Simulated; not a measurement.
**Ac2S (antifluorite): response to moved atoms and strain**

Aim: move atoms of Ac2S (antifluorite) or strain its cell, and read the forces, the stress and the rise in energy. The start comes from a prototype table, not from a measured structure.

Computed with an electronic-structure code (DFT LDA, scalar-relativistic, plane waves, PAW, unless a step's input says otherwise).

### Step 1. The starting structure

The structure is cubic, space group Fm-3m (No. 225). The conventional cell has a = 7.176 Å, b = 7.176 Å, c = 7.176 Å, α = 90.00°, β = 90.00°, γ = 90.00°. Ac (site symmetry -43m) has 4 S at 3.11 Å as nearest neighbours. S (site symmetry m-3m) has 8 Ac at 3.11 Å as nearest neighbours.

As a file:

```
Ac S
1.0
     0.00000    3.58802    3.58802
     3.58802    0.00000    3.58802
     3.58802    3.58802    0.00000
Ac S
2 1
Direct
  0.25000 0.25000 0.25000
  0.75000 0.75000 0.75000
  0.00000 0.00000 0.00000
```

An earlier run at LDA left this cell at 30.794 Å³/atom and 0.01 GPa (8×8×8 mesh).

The changes: atom 1 (Ac) moved 0.05 Å along z; strain e3 = +0.03, atoms carried along.

### Step 2. Atom 1 (Ac) moved 0.05 Å along z

The input, input.yaml:

```yaml
crystal:
  lattice:
    - [0.0, 3.5880178512, 3.5880178512]
    - [3.5880178512, 0.0, 3.5880178512]
    - [3.5880178512, 3.5880178512, 0.0]
  atoms:
    - { symbol: Ac, position: [0.2569676353, 0.2569676353, 0.2430323647] }
    - { symbol: Ac, position: [0.75, 0.75, 0.75] }
    - { symbol: S, position: [0.0, 0.0, 0.0] }
basis:
  ecutwfc: 600
  ecutrho_ratio: 5
kpoints:
  mp_grid: { grid: [8, 8, 8] }
hamiltonian:
  xc: lda
scf:
  occupations: { method: gaussian, width: 0.05 }
output:
  forces: true
  stress: true
  eigenvalues: true
```

Log (excerpt; [...] marks lines left out):

```text
Warning: RAYON_NUM_THREADS=4 ignored (pool sized by the plan → 4); use --threads N
[...]
Pseudopotentials: kind: paw
Pseudopotential: Ac, paw, valence charge 21, recommended cutoff 590 eV (normal), Ac.paw
Pseudopotential: S, paw, valence charge 6, recommended cutoff 420 eV (normal), S.paw
Functional definition: SPW92
[...]
Crystal: 3 atoms, lattice volume = 92.383 Å³
Basis set: ecut = 600 eV, 3119 PW (Γ)
Bands: 29, of which v1, the nominal top of the filled ones, is band 24 counted from 1 (23 counted from 0)
Symmetry: 4 space group operations
Space group: Imm2 (ITA 44), of the structure as read, at distance tolerance 4.5e-5 Å
k-points: 95 of 512 (time reversal used)
[...]
SCF iter   1: F=—  HF=-32225.238001 eV  |F-HF|=—  |Δ(HF+E_count)|=         —  Δρ=3.34e-2  dr2=2.27e0  ethr=3.10e-3  ⟨swp⟩=10.6  Hψ=15303  notcnv=0
[...]
SCF iter   8: F=-32224.616526 eV  HF=-32224.616526 eV  |F-HF|=1.71e-10  |Δ(HF+E_count)|=   2.20e-8  Δρ=2.63e-6  dr2=3.54e-9  ethr=2.08e-10  ⟨swp⟩=10.9  Hψ=15564  notcnv=0
[...]
SCF converged after 8 iterations
Free energy (F): -32224.616526 eV
[...]
E sigma→0 (E₀):  -32224.614043 eV
Entropy (-TS):   -0.004968 eV (-1.656 meV/atom)
Fermi energy:    14.135835 eV
[...]
--- Forces (eV/Å), atoms counted from 1 ---
  atom   1  Ac    -0.00000000     0.00000000    -0.28497915
  atom   2  Ac     0.00000000     0.00000000     0.20492148
  atom   3  S      0.00000000     0.00000000     0.08005800
[...]
--- Stress (GPa, compression-positive) ---
        0.020202      -0.220492      -0.000000
       -0.220492       0.020202      -0.000000
       -0.000000      -0.000000       0.058005
  P = ⅓ Tr σ = 0.0328 GPa (0.328 kbar)
--- Band table (eV; the first three rows and the last of 95) ---
[...]
```

Wall time 21 s (4 threads of an Arm CPU, shared host); peak memory 0.75 GiB.

Read off: volume 30.794 Å³/atom, pressure 0.03 GPa, no gap.

Forces on the atoms, as numbers:

```
atom  x (eV/Å)  y (eV/Å)  z (eV/Å)
 Ac1     0.000     0.000    -0.285
 Ac2     0.000     0.000     0.205
  S3     0.000     0.000     0.080
```

### Step 3. Strain e3 = +0.03, atoms carried along

The input, input.yaml:

```yaml
crystal:
  lattice:
    - [0.0, 3.5880178512, 3.6956583867]
    - [3.5880178512, 0.0, 3.6956583867]
    - [3.5880178512, 3.5880178512, 0.0]
  atoms:
    - { symbol: Ac, position: [0.25, 0.25, 0.25] }
    - { symbol: Ac, position: [0.75, 0.75, 0.75] }
    - { symbol: S, position: [0.0, 0.0, 0.0] }
basis:
  ecutwfc: 600
  ecutrho_ratio: 5
kpoints:
  mp_grid: { grid: [8, 8, 8] }
hamiltonian:
  xc: lda
scf:
  occupations: { method: gaussian, width: 0.05 }
output:
  forces: true
  stress: true
  eigenvalues: true
```

Log (excerpt; [...] marks lines left out):

```text
Warning: RAYON_NUM_THREADS=4 ignored (pool sized by the plan → 4); use --threads N
[...]
Pseudopotentials: kind: paw
Pseudopotential: Ac, paw, valence charge 21, recommended cutoff 590 eV (normal), Ac.paw
Pseudopotential: S, paw, valence charge 6, recommended cutoff 420 eV (normal), S.paw
Functional definition: SPW92
[...]
Crystal: 3 atoms, lattice volume = 95.155 Å³
Basis set: ecut = 600 eV, 3191 PW (Γ)
Bands: 29, of which v1, the nominal top of the filled ones, is band 24 counted from 1 (23 counted from 0)
Symmetry: 16 space group operations
Space group: I4/mmm (ITA 139), of the structure as read, at distance tolerance 4.6e-5 Å
k-points: 59 of 512
[...]
SCF iter   1: F=—  HF=-32225.260223 eV  |F-HF|=—  |Δ(HF+E_count)|=         —  Δρ=3.37e-2  dr2=2.42e0  ethr=3.10e-3  ⟨swp⟩=11.3  Hψ=9749  notcnv=0
[...]
SCF iter   8: F=-32224.606205 eV  HF=-32224.606205 eV  |F-HF|=3.06e-10  |Δ(HF+E_count)|=   1.94e-8  Δρ=3.18e-6  dr2=7.69e-9  ethr=2.08e-10  ⟨swp⟩=10.6  Hψ=9301  notcnv=0
[...]
SCF converged after 8 iterations
Free energy (F): -32224.606205 eV
[...]
E sigma→0 (E₀):  -32224.604156 eV
Entropy (-TS):   -0.004097 eV (-1.366 meV/atom)
Fermi energy:    13.672205 eV
[...]
--- Forces (eV/Å), atoms counted from 1 ---
  atom   1  Ac    -0.00000000     0.00000000     0.00000000
  atom   2  Ac    -0.00000000     0.00000000     0.00000000
  atom   3  S     -0.00000000     0.00000000     0.00000000
[...]
--- Stress (GPa, compression-positive) ---
       -1.204970       0.000000       0.000000
        0.000000      -1.204970      -0.000000
        0.000000       0.000000      -1.963430
  P = ⅓ Tr σ = -1.4578 GPa (-14.578 kbar)
--- Band table (eV; the first three rows and the last of 59) ---
[...]
```

Wall time 7.5 s (4 threads of an Arm CPU, shared host); peak memory 0.7 GiB.

Result: volume 31.718 Å³/atom, pressure -1.46 GPa, metallic.

### Step 4. The distortions side by side

| change | change of free energy (meV/atom) | largest force (eV/Å) | largest change of stress (GPa) |
| --- | --- | --- | --- |
| atom 1 (Ac) moved 0.05 Å along z | 2.40 | 0.285 | 0.22 |
| strain e3 = +0.03, atoms carried along | 5.84 | 0.000 | 1.98 |

Moving atom 1 by 0.05 Å meets a restoring force of 0.285 eV/Å along the move, a force constant of about 5.7 eV/Å². The strain e3 = +0.03 changes that stress component by -1.98 GPa (compression positive), a ratio of 66 GPa; that is a secant over a finite strain with the atoms carried along, not the elastic constant. Not one of these changes lowers the energy. No spin–orbit coupling, a notable omission for heavy elements.
